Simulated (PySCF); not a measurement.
# As···CO2···NO: magnetic exchange

Aim: compute the magnetic exchange of As···CO2···NO.

Programs: PySCF 2.14.0, with routines of our own; each step states its level. All values are computed. Atoms count from 0.

## 1. The starting structure

6 atoms, charge 0, high-spin multiplicity 5; geometry from: GFN2-xTB fragments, placed rigidly.

The system (radical pair across a spacer): As···CO2···NO. The radical centres are 3.70 Å apart, face to face; the spin sites are atom 0 (3 unpaired) and atoms 1, 2 (1 unpaired).

## 2. Magnetic exchange: CASSCF and SC-NEVPT2/def2-SVP (4,4)

What the job is given:

```
{"job": {"kind": "cas", "basis": "def2-SVP", "active": "magnetic", "zfs": false}, "charge": 0, "high_spin_multiplicity": 5, "spin_sites": [[[0], 3], [[1, 2], 1]]}
As     0.192600     0.000000    -2.298100
N      0.192600     0.000000     1.404900
O     -0.962900    -0.000000     1.404900
O     -0.951000     0.000000    -0.170600
C      0.192600    -0.000000    -0.170600
O      1.336200     0.000000    -0.170600
```

With the program's defaults for keys left out, this is: CASSCF and SC-NEVPT2/def2-SVP spin states, gas phase.

Launch:

```console
$ OMP_NUM_THREADS=1 python exch_run.py task.json out
```

The driver reads the jobs from task.json and runs them one after another.

Log:

```text
start orbitals: natural orbitals of the high-spin HF determinant (converged)
active space: 4 electrons in 4 orbitals, 33 closed; orbitals optimised for multiplicities 5 3
macro   0  E = -2550.0285794126  dE =  0.000e+00  |g| = 2.123e-01
macro   1  E = -2550.0407967457  dE = -1.222e-02  |g| = 1.079e-01
macro   2  E = -2550.0456070475  dE = -4.810e-03  |g| = 8.849e-02
macro   3  E = -2550.0466666854  dE = -1.060e-03  |g| = 5.487e-02
macro   4  E = -2550.0474784835  dE = -8.118e-04  |g| = 4.165e-02
macro   5  E = -2550.0478894235  dE = -4.109e-04  |g| = 3.006e-02
macro   6  E = -2550.0480746923  dE = -1.853e-04  |g| = 1.763e-02
macro   7  E = -2550.0482437841  dE = -1.691e-04  |g| = 1.838e-02
macro   8  E = -2550.0483374105  dE = -9.363e-05  |g| = 1.533e-02
macro   9  E = -2550.0484227474  dE = -8.534e-05  |g| = 1.063e-02
macro  10  E = -2550.0484857473  dE = -6.300e-05  |g| = 9.928e-03
macro  11  E = -2550.0485302880  dE = -4.454e-05  |g| = 8.881e-03
macro  12  E = -2550.0485564637  dE = -2.618e-05  |g| = 6.170e-03
macro  13  E = -2550.0485681891  dE = -1.173e-05  |g| = 3.605e-03
macro  14  E = -2550.0485720440  dE = -3.855e-06  |g| = 2.047e-03
macro  15  E = -2550.0485725823  dE = -5.383e-07  |g| = 1.453e-03
macro  16  E = -2550.0485728315  dE = -2.491e-07  |g| = 5.328e-04
macro  17  E = -2550.0485728792  dE = -4.768e-08  |g| = 3.828e-04
macro  18  E = -2550.0485729065  dE = -2.731e-08  |g| = 1.605e-04
CASSCF converged, mean energy = -2550.0485729065
2S+1 = 5  root 0  E(CAS) = -2550.05070359  E(NEVPT2) = -2551.11144166  occupations 1.000 1.000 1.000 1.000
2S+1 = 3  root 0  E(CAS) = -2550.04644222  E(NEVPT2) = -2551.10838238  occupations 1.034 1.001 0.999 0.966
```

Run time: 3.9 s. Hardware: 1 thread of Intel Xeon 6975P-C, shared host; peak memory 0.28 GiB.

From this job:

```tsv
quantity	value
J (CASSCF)	234 cm⁻¹
J (NEVPT2)	168 cm⁻¹
low less high spin (NEVPT2)	1.9 kcal/mol
```

Mulliken spin populations of the high-spin state:

```tsv
atom	value (e)
As0	2.40
N1	0.87
O2	0.22
O3	0.06
C4	0.16
O5	0.29
```

## 3. Magnetic exchange: HF/def2-SVP

What the job is given:

```
{"job": {"kind": "bs", "xc": "HF", "basis": "def2-SVP", "rks": false}, "charge": 0, "high_spin_multiplicity": 5, "spin_sites": [[[0], 3], [[1, 2], 1]]}
As     0.192600     0.000000    -2.298100
N      0.192600     0.000000     1.404900
O     -0.962900    -0.000000     1.404900
O     -0.951000     0.000000    -0.170600
C      0.192600    -0.000000    -0.170600
O      1.336200     0.000000    -0.170600
```

With the program's defaults for keys left out, this is: HF/def2-SVP high-spin and broken-symmetry single points, gas phase.

Log:

```text
high-spin state, multiplicity 5
final grid: 68904 points
cycle   1  E = -2549.8826741895  dE =  1.779e+00  |g| = 6.261e-01  |ddm| = 2.599e+00
cycle   2  E = -2549.9977750825  dE = -1.151e-01  |g| = 4.289e-01  |ddm| = 8.542e-01
cycle   3  E = -2550.0637423169  dE = -6.597e-02  |g| = 7.538e-02  |ddm| = 3.294e-01
cycle   4  E = -2550.0709913684  dE = -7.249e-03  |g| = 5.039e-02  |ddm| = 1.527e-01
cycle   5  E = -2550.0748344018  dE = -3.843e-03  |g| = 3.464e-02  |ddm| = 9.515e-02
cycle   6  E = -2550.0781683418  dE = -3.334e-03  |g| = 3.001e-02  |ddm| = 9.596e-02
cycle   7  E = -2550.0818907373  dE = -3.722e-03  |g| = 2.666e-02  |ddm| = 1.187e-01
cycle   8  E = -2550.0858862943  dE = -3.996e-03  |g| = 2.156e-02  |ddm| = 1.522e-01
cycle   9  E = -2550.0886959284  dE = -2.810e-03  |g| = 1.874e-02  |ddm| = 1.348e-01
cycle  10  E = -2550.0900743893  dE = -1.378e-03  |g| = 1.691e-02  |ddm| = 7.547e-02
cycle  11  E = -2550.0919076427  dE = -1.833e-03  |g| = 1.432e-02  |ddm| = 1.104e-01
cycle  12  E = -2550.0936852261  dE = -1.778e-03  |g| = 1.326e-02  |ddm| = 1.491e-01
cycle  13  E = -2550.0946869865  dE = -1.002e-03  |g| = 6.926e-03  |ddm| = 1.326e-01
cycle  14  E = -2550.0946335987  dE =  5.339e-05  |g| = 6.674e-03  |ddm| = 3.660e-02
cycle  15  E = -2550.0948113607  dE = -1.778e-04  |g| = 2.856e-03  |ddm| = 4.389e-02
cycle  16  E = -2550.0948584790  dE = -4.712e-05  |g| = 1.249e-03  |ddm| = 3.152e-02
cycle  17  E = -2550.0948624847  dE = -4.006e-06  |g| = 7.752e-04  |ddm| = 5.133e-03
cycle  18  E = -2550.0948642089  dE = -1.724e-06  |g| = 4.675e-04  |ddm| = 3.096e-03
cycle  19  E = -2550.0948647154  dE = -5.065e-07  |g| = 2.864e-04  |ddm| = 1.917e-03
cycle  20  E = -2550.0948650353  dE = -3.200e-07  |g| = 1.668e-04  |ddm| = 1.402e-03
cycle  21  E = -2550.0948651365  dE = -1.011e-07  |g| = 1.159e-04  |ddm| = 6.754e-04
cycle  22  E = -2550.0948651988  dE = -6.234e-08  |g| = 7.497e-05  |ddm| = 6.074e-04
cycle  23  E = -2550.0948652321  dE = -3.330e-08  |g| = 3.982e-05  |ddm| = 6.241e-04
cycle  24  E = -2550.0948652379  dE = -5.807e-09  |g| = 2.280e-05  |ddm| = 2.089e-04
converged SCF energy = -2550.0948652379

broken-symmetry state, M_S = 1, start: spins of the second site flipped
final grid: 68904 points
cycle   1  E = -2550.0568597517  dE = -3.201e-02  |g| = 7.087e-02  |ddm| = 3.138e-01
cycle   2  E = -2550.0648464724  dE = -7.987e-03  |g| = 4.405e-02  |ddm| = 1.523e-01
cycle   3  E = -2550.0696303199  dE = -4.784e-03  |g| = 3.538e-02  |ddm| = 1.192e-01
cycle   4  E = -2550.0727698238  dE = -3.140e-03  |g| = 3.028e-02  |ddm| = 8.894e-02
cycle   5  E = -2550.0761335552  dE = -3.364e-03  |g| = 2.673e-02  |ddm| = 1.035e-01
cycle   6  E = -2550.0797596927  dE = -3.626e-03  |g| = 2.298e-02  |ddm| = 1.299e-01
cycle   7  E = -2550.0830046671  dE = -3.245e-03  |g| = 1.733e-02  |ddm| = 1.435e-01
cycle   8  E = -2550.0846303040  dE = -1.626e-03  |g| = 1.266e-02  |ddm| = 9.910e-02
cycle   9  E = -2550.0855007371  dE = -8.704e-04  |g| = 9.493e-03  |ddm| = 7.296e-02
cycle  10  E = -2550.0860257922  dE = -5.251e-04  |g| = 6.660e-03  |ddm| = 9.048e-02
cycle  11  E = -2550.0860241335  dE =  1.659e-06  |g| = 5.088e-03  |ddm| = 3.478e-02
cycle  12  E = -2550.0861277898  dE = -1.037e-04  |g| = 2.269e-03  |ddm| = 3.086e-02
cycle  13  E = -2550.0861490611  dE = -2.127e-05  |g| = 1.286e-03  |ddm| = 1.671e-02
cycle  14  E = -2550.0861538604  dE = -4.799e-06  |g| = 1.159e-03  |ddm| = 8.094e-03
cycle  15  E = -2550.0861582365  dE = -4.376e-06  |g| = 3.988e-04  |ddm| = 9.516e-03
cycle  16  E = -2550.0861587399  dE = -5.033e-07  |g| = 1.942e-04  |ddm| = 1.647e-03
cycle  17  E = -2550.0861588567  dE = -1.168e-07  |g| = 9.182e-05  |ddm| = 1.189e-03
cycle  18  E = -2550.0861588734  dE = -1.673e-08  |g| = 4.369e-05  |ddm| = 2.849e-04
cycle  19  E = -2550.0861588773  dE = -3.884e-09  |g| = 2.622e-05  |ddm| = 1.637e-04
converged SCF energy = -2550.0861588773

<S^2> high spin = 6.6255, broken symmetry = 3.6266
E(HS) - E(BS) = -1910.83 cm-1
J_noodleman = 636.94 cm-1
J_unprojected = 477.71 cm-1
J_yamaguchi = 637.18 cm-1
```

It took 1.7 s on 1 thread of Intel Xeon 6975P-C, shared host; peak memory 0.29 GiB.

The high-spin determinant is itself spin-contaminated (⟨S²⟩ 6.63 against 6.00), which the projection doesn't allow for.

From this job:

```tsv
quantity	value
J (Yamaguchi)	637 cm⁻¹
low less high spin, projected	8.4 kcal/mol
```

## 4. Magnetic exchange: M06-2X/def2-SVP

What the job is given:

```
{"job": {"kind": "bs", "xc": "M06-2X", "grid": 2, "basis": "def2-SVP", "rks": false}, "charge": 0, "high_spin_multiplicity": 5, "spin_sites": [[[0], 3], [[1, 2], 1]]}
As     0.192600     0.000000    -2.298100
N      0.192600     0.000000     1.404900
O     -0.962900    -0.000000     1.404900
O     -0.951000     0.000000    -0.170600
C      0.192600    -0.000000    -0.170600
O      1.336200     0.000000    -0.170600
```

Method: M06-2X/def2-SVP high-spin and broken-symmetry single points, gas phase.

Log:

```text
high-spin state, multiplicity 5
final grid: 68904 points
cycle   1  E = -2553.2810580200  dE = -3.387e-02  |g| = 1.144e-01  |ddm| = 4.024e-01
cycle   2  E = -2553.2860937299  dE = -5.036e-03  |g| = 1.133e-01  |ddm| = 2.205e-01
cycle   3  E = -2553.2921318215  dE = -6.038e-03  |g| = 4.063e-02  |ddm| = 1.183e-01
cycle   4  E = -2553.2941395105  dE = -2.008e-03  |g| = 2.787e-02  |ddm| = 8.194e-02
cycle   5  E = -2553.2963653384  dE = -2.226e-03  |g| = 1.562e-02  |ddm| = 1.282e-01
cycle   6  E = -2553.2970350472  dE = -6.697e-04  |g| = 8.049e-03  |ddm| = 6.638e-02
cycle   7  E = -2553.2974498948  dE = -4.148e-04  |g| = 3.399e-03  |ddm| = 8.271e-02
cycle   8  E = -2553.2975069833  dE = -5.709e-05  |g| = 2.399e-03  |ddm| = 2.926e-02
cycle   9  E = -2553.2975194462  dE = -1.246e-05  |g| = 1.281e-03  |ddm| = 1.336e-02
cycle  10  E = -2553.2975222577  dE = -2.811e-06  |g| = 4.520e-04  |ddm| = 6.277e-03
cycle  11  E = -2553.2975227854  dE = -5.277e-07  |g| = 2.119e-04  |ddm| = 2.629e-03
cycle  12  E = -2553.2975229088  dE = -1.234e-07  |g| = 9.538e-05  |ddm| = 1.362e-03
cycle  13  E = -2553.2975229265  dE = -1.772e-08  |g| = 8.149e-05  |ddm| = 3.557e-04
cycle  14  E = -2553.2975229361  dE = -9.584e-09  |g| = 5.359e-05  |ddm| = 2.873e-04
converged SCF energy = -2553.2975229361

broken-symmetry state, M_S = 1, start: spins of the second site flipped
final grid: 68904 points
cycle   1  E = -2553.2869932447  dE = -7.096e-03  |g| = 2.400e-02  |ddm| = 1.765e-01
cycle   2  E = -2553.2880724254  dE = -1.079e-03  |g| = 1.778e-02  |ddm| = 6.911e-02
cycle   3  E = -2553.2884005726  dE = -3.281e-04  |g| = 1.760e-02  |ddm| = 3.692e-02
cycle   4  E = -2553.2888319188  dE = -4.313e-04  |g| = 7.616e-03  |ddm| = 4.366e-02
cycle   5  E = -2553.2889960639  dE = -1.641e-04  |g| = 5.241e-03  |ddm| = 2.674e-02
cycle   6  E = -2553.2891693895  dE = -1.733e-04  |g| = 3.338e-03  |ddm| = 4.627e-02
cycle   7  E = -2553.2892098492  dE = -4.046e-05  |g| = 1.650e-03  |ddm| = 2.387e-02
cycle   8  E = -2553.2892170677  dE = -7.219e-06  |g| = 7.724e-04  |ddm| = 8.585e-03
cycle   9  E = -2553.2892194527  dE = -2.385e-06  |g| = 6.095e-04  |ddm| = 5.177e-03
cycle  10  E = -2553.2892200541  dE = -6.015e-07  |g| = 3.005e-04  |ddm| = 1.943e-03
cycle  11  E = -2553.2892203704  dE = -3.162e-07  |g| = 1.504e-04  |ddm| = 1.553e-03
cycle  12  E = -2553.2892204606  dE = -9.027e-08  |g| = 1.412e-04  |ddm| = 8.172e-04
cycle  13  E = -2553.2892204856  dE = -2.498e-08  |g| = 7.454e-05  |ddm| = 4.968e-04
cycle  14  E = -2553.2892204894  dE = -3.769e-09  |g| = 3.956e-05  |ddm| = 1.635e-04
converged SCF energy = -2553.2892204894

<S^2> high spin = 6.0828, broken symmetry = 3.0801
E(HS) - E(BS) = -1822.18 cm-1
J_noodleman = 607.39 cm-1
J_unprojected = 455.54 cm-1
J_yamaguchi = 606.86 cm-1
```

Run time: 17 s. Hardware: 1 thread of Intel Xeon 6975P-C, shared host; peak memory 0.47 GiB.

In short:

```tsv
quantity	value
J (Yamaguchi)	607 cm⁻¹
low less high spin, projected	7.1 kcal/mol
```

## 5. Magnetic exchange: CASSCF and SC-NEVPT2/def2-SVP (8,8)

What the job is given:

```
{"job": {"kind": "cas", "basis": "def2-SVP", "active": "natural", "max": 8, "thr": 0.008, "zfs": false}, "charge": 0, "high_spin_multiplicity": 5, "spin_sites": [[[0], 3], [[1, 2], 1]]}
As     0.192600     0.000000    -2.298100
N      0.192600     0.000000     1.404900
O     -0.962900    -0.000000     1.404900
O     -0.951000     0.000000    -0.170600
C      0.192600    -0.000000    -0.170600
O      1.336200     0.000000    -0.170600
```

Level: CASSCF and SC-NEVPT2/def2-SVP spin states, gas phase.

Log:

```text
start orbitals: natural orbitals of the high-spin HF determinant (converged)
active space: 8 electrons in 8 orbitals, 31 closed; orbitals optimised for multiplicities 5 3
macro   0  E = -2550.1066163382  dE =  0.000e+00  |g| = 8.069e-02
macro   1  E = -2550.1101552941  dE = -3.539e-03  |g| = 4.473e-02
macro   2  E = -2550.1124443847  dE = -2.289e-03  |g| = 3.878e-02
macro   3  E = -2550.1130888836  dE = -6.445e-04  |g| = 2.810e-02
macro   4  E = -2550.1135335421  dE = -4.447e-04  |g| = 1.504e-02
macro   5  E = -2550.1135954193  dE = -6.188e-05  |g| = 1.037e-02
macro   6  E = -2550.1136386617  dE = -4.324e-05  |g| = 5.814e-03
macro   7  E = -2550.1136467461  dE = -8.084e-06  |g| = 3.436e-03
macro   8  E = -2550.1136510605  dE = -4.314e-06  |g| = 1.826e-03
macro   9  E = -2550.1136523977  dE = -1.337e-06  |g| = 1.218e-03
macro  10  E = -2550.1136531084  dE = -7.107e-07  |g| = 8.529e-04
macro  11  E = -2550.1136534404  dE = -3.320e-07  |g| = 5.959e-04
macro  12  E = -2550.1136535458  dE = -1.054e-07  |g| = 2.985e-04
macro  13  E = -2550.1136535791  dE = -3.331e-08  |g| = 1.448e-04
CASSCF converged, mean energy = -2550.1136535791
2S+1 = 5  root 0  E(CAS) = -2550.11590160  E(NEVPT2) = -2551.10490595  occupations 1.970 1.833 1.004 1.001 1.000 1.000 0.169 0.023
2S+1 = 3  root 0  E(CAS) = -2550.11140556  E(NEVPT2) = -2551.09989536  occupations 1.967 1.837 1.033 1.006 0.998 0.967 0.168 0.024
```

It took 2.7 s on 1 thread of Intel Xeon 6975P-C, shared host; peak memory 0.3 GiB.

From this job:

```tsv
quantity	value
J (CASSCF)	247 cm⁻¹
J (NEVPT2)	275 cm⁻¹
low less high spin (NEVPT2)	3.1 kcal/mol
```

## 6. Magnetic exchange: CASSCF and SC-NEVPT2/ANO-RCC-MB, X2C (8,8)

What the job is given:

```
{"job": {"kind": "cas", "basis": "ANO-RCC-MB", "active": "natural", "max": 8, "thr": 0.008, "zfs": false, "fc": false, "x2c": true}, "charge": 0, "high_spin_multiplicity": 5, "spin_sites": [[[0], 3], [[1, 2], 1]]}
As     0.192600     0.000000    -2.298100
N      0.192600     0.000000     1.404900
O     -0.962900    -0.000000     1.404900
O     -0.951000     0.000000    -0.170600
C      0.192600    -0.000000    -0.170600
O      1.336200     0.000000    -0.170600
```

Level: CASSCF and SC-NEVPT2/ANO-RCC-MB spin states, scalar X2C, gas phase.

Log:

```text
start orbitals: natural orbitals of the high-spin HF determinant (converged)
active space: 8 electrons in 8 orbitals, 31 closed; orbitals optimised for multiplicities 5 3
macro   0  E = -2575.2200111470  dE =  0.000e+00  |g| = 7.494e-02
macro   1  E = -2575.2223342285  dE = -2.323e-03  |g| = 3.359e-02
macro   2  E = -2575.2232682317  dE = -9.340e-04  |g| = 2.113e-02
macro   3  E = -2575.2234482703  dE = -1.800e-04  |g| = 1.224e-02
macro   4  E = -2575.2235227444  dE = -7.447e-05  |g| = 5.016e-03
macro   5  E = -2575.2235326646  dE = -9.920e-06  |g| = 2.929e-03
macro   6  E = -2575.2235367998  dE = -4.135e-06  |g| = 1.305e-03
macro   7  E = -2575.2235377987  dE = -9.989e-07  |g| = 7.654e-04
macro   8  E = -2575.2235380980  dE = -2.992e-07  |g| = 4.097e-04
macro   9  E = -2575.2235381556  dE = -5.762e-08  |g| = 1.943e-04
CASSCF converged, mean energy = -2575.2235381556
2S+1 = 5  root 0  E(CAS) = -2575.22542704  E(NEVPT2) = -2575.45017389  occupations 1.960 1.810 1.004 1.000 1.000 0.994 0.192 0.040
2S+1 = 3  root 0  E(CAS) = -2575.22164928  E(NEVPT2) = -2575.44602414  occupations 1.956 1.806 1.044 1.011 0.989 0.943 0.208 0.043
```

It took 2.5 s on 1 thread of Intel Xeon 6975P-C, shared host; peak memory 0.3 GiB.

From this job:

```tsv
quantity	value
J (CASSCF)	207 cm⁻¹
J (NEVPT2)	228 cm⁻¹
low less high spin (NEVPT2)	2.6 kcal/mol
```

## 7. Magnetic exchange: CASSCF and SC-NEVPT2/def2-SVP (4,4), other SCF options

What the job is given:

```
{"job": {"kind": "cas", "basis": "def2-SVP", "active": "magnetic", "zfs": false, "scf": {"max_cycle": 94}, "max_cycle": 30}, "charge": 0, "high_spin_multiplicity": 5, "spin_sites": [[[0], 3], [[1, 2], 1]]}
As     0.192600     0.000000    -2.298100
N      0.192600     0.000000    -0.076300
O     -0.962900    -0.000000     1.404900
O     -0.951000     0.000000    -0.170600
C      0.192600    -0.000000    -0.170600
O      1.336200     0.000000    -0.170600
```

Method: CASSCF and SC-NEVPT2/def2-SVP spin states, gas phase.

Log:

```text
start orbitals: natural orbitals of the high-spin HF determinant (converged)
active space: 4 electrons in 4 orbitals, 33 closed; orbitals optimised for multiplicities 5 3
macro   0  E = -2397.0312520620  dE =  0.000e+00  |g| = 1.004e-01
macro   1  E = -2397.0351243798  dE = -3.872e-03  |g| = 4.020e-02
macro   2  E = -2397.0361417495  dE = -1.017e-03  |g| = 2.457e-02
macro   3  E = -2397.0363524357  dE = -2.107e-04  |g| = 1.886e-02
macro   4  E = -2397.0374853259  dE = -1.133e-03  |g| = 5.743e-02
macro   5  E = -2397.0148893702  step rejected
macro   6  E = -2397.0388371908  dE = -1.352e-03  |g| = 1.257e-01
macro   7  E = -2397.0402045540  dE = -1.367e-03  |g| = 1.530e-01
macro   8  E = -2397.0437303175  dE = -3.526e-03  |g| = 1.827e-01
macro   9  E = -2397.0498438018  dE = -6.113e-03  |g| = 1.854e-01
macro  10  E = -2397.0546955100  dE = -4.852e-03  |g| = 8.207e-02
macro  11  E = -2397.0573937496  dE = -2.698e-03  |g| = 5.789e-02
macro  12  E = -2397.0582213435  dE = -8.276e-04  |g| = 4.026e-02
macro  13  E = -2397.0586462130  dE = -4.249e-04  |g| = 1.974e-02
macro  14  E = -2397.0587029068  dE = -5.669e-05  |g| = 9.431e-03
macro  15  E = -2397.0587243758  dE = -2.147e-05  |g| = 5.065e-03
macro  16  E = -2397.0587293052  dE = -4.929e-06  |g| = 2.015e-03
macro  17  E = -2397.0587330267  dE = -3.721e-06  |g| = 2.137e-03
macro  18  E = -2397.0587346843  dE = -1.658e-06  |g| = 1.900e-03
macro  19  E = -2397.0587355514  dE = -8.671e-07  |g| = 8.899e-04
macro  20  E = -2397.0587357063  dE = -1.549e-07  |g| = 4.279e-04
macro  21  E = -2397.0587357542  dE = -4.794e-08  |g| = 2.975e-04
CASSCF converged, mean energy = -2397.0587357542
2S+1 = 5  root 0  E(CAS) = -2397.06163375  E(NEVPT2) = -2397.86016796  occupations 1.000 1.000 1.000 1.000
2S+1 = 3  root 0  E(CAS) = -2397.05583776  E(NEVPT2) = -2397.85614914  occupations 1.032 1.000 0.999 0.970
```

It took 5.3 s on 1 thread of Intel Xeon 6975P-C, shared host; peak memory 0.33 GiB.

Diagnosis: the input is at fault (atoms too close), so its values are no properties of the molecule.

## 8. The levels compared

J for H = −2J S1·S2; the gap is low spin less high spin (projected; unprojected where the broken-symmetry state collapsed; or NEVPT2):

```tsv
step	level	geometry	J (cm⁻¹)	gap (kcal/mol)	time
2	CASSCF and SC-NEVPT2/def2-SVP (4,4)	one	168	1.9	3.9 s
3	HF/def2-SVP	one	637	8.4	1.7 s
4	M06-2X/def2-SVP	one	607	7.1	17 s
5	CASSCF and SC-NEVPT2/def2-SVP (8,8)	one	275	3.1	2.7 s
6	CASSCF and SC-NEVPT2/ANO-RCC-MB, X2C (8,8)	one	228	2.6	2.5 s
```

CASSCF times leave out a start SCF that an earlier step had already made.

## 9. What came out

```
                                                                 quantity                                                                value
                 J (CASSCF) (step 2, CASSCF and SC-NEVPT2/def2-SVP (4,4))                                                             234 cm⁻¹
                 J (NEVPT2) (step 2, CASSCF and SC-NEVPT2/def2-SVP (4,4))                                                             168 cm⁻¹
low less high spin (NEVPT2) (step 2, CASSCF and SC-NEVPT2/def2-SVP (4,4))                                                         1.9 kcal/mol
                                                                        J  168 (CASSCF and SC-NEVPT2/def2-SVP (4,4)) to 637 cm⁻¹ (HF/def2-SVP)
                                                                     runs                                   0 failed, 1 ended on unsound input
```

What this shows: In step 3 the high-spin state is spin-contaminated, so its J is rough. The levels with a meaningful J put the high-spin state lower (ferromagnetic coupling), from 168 to 637 cm⁻¹.
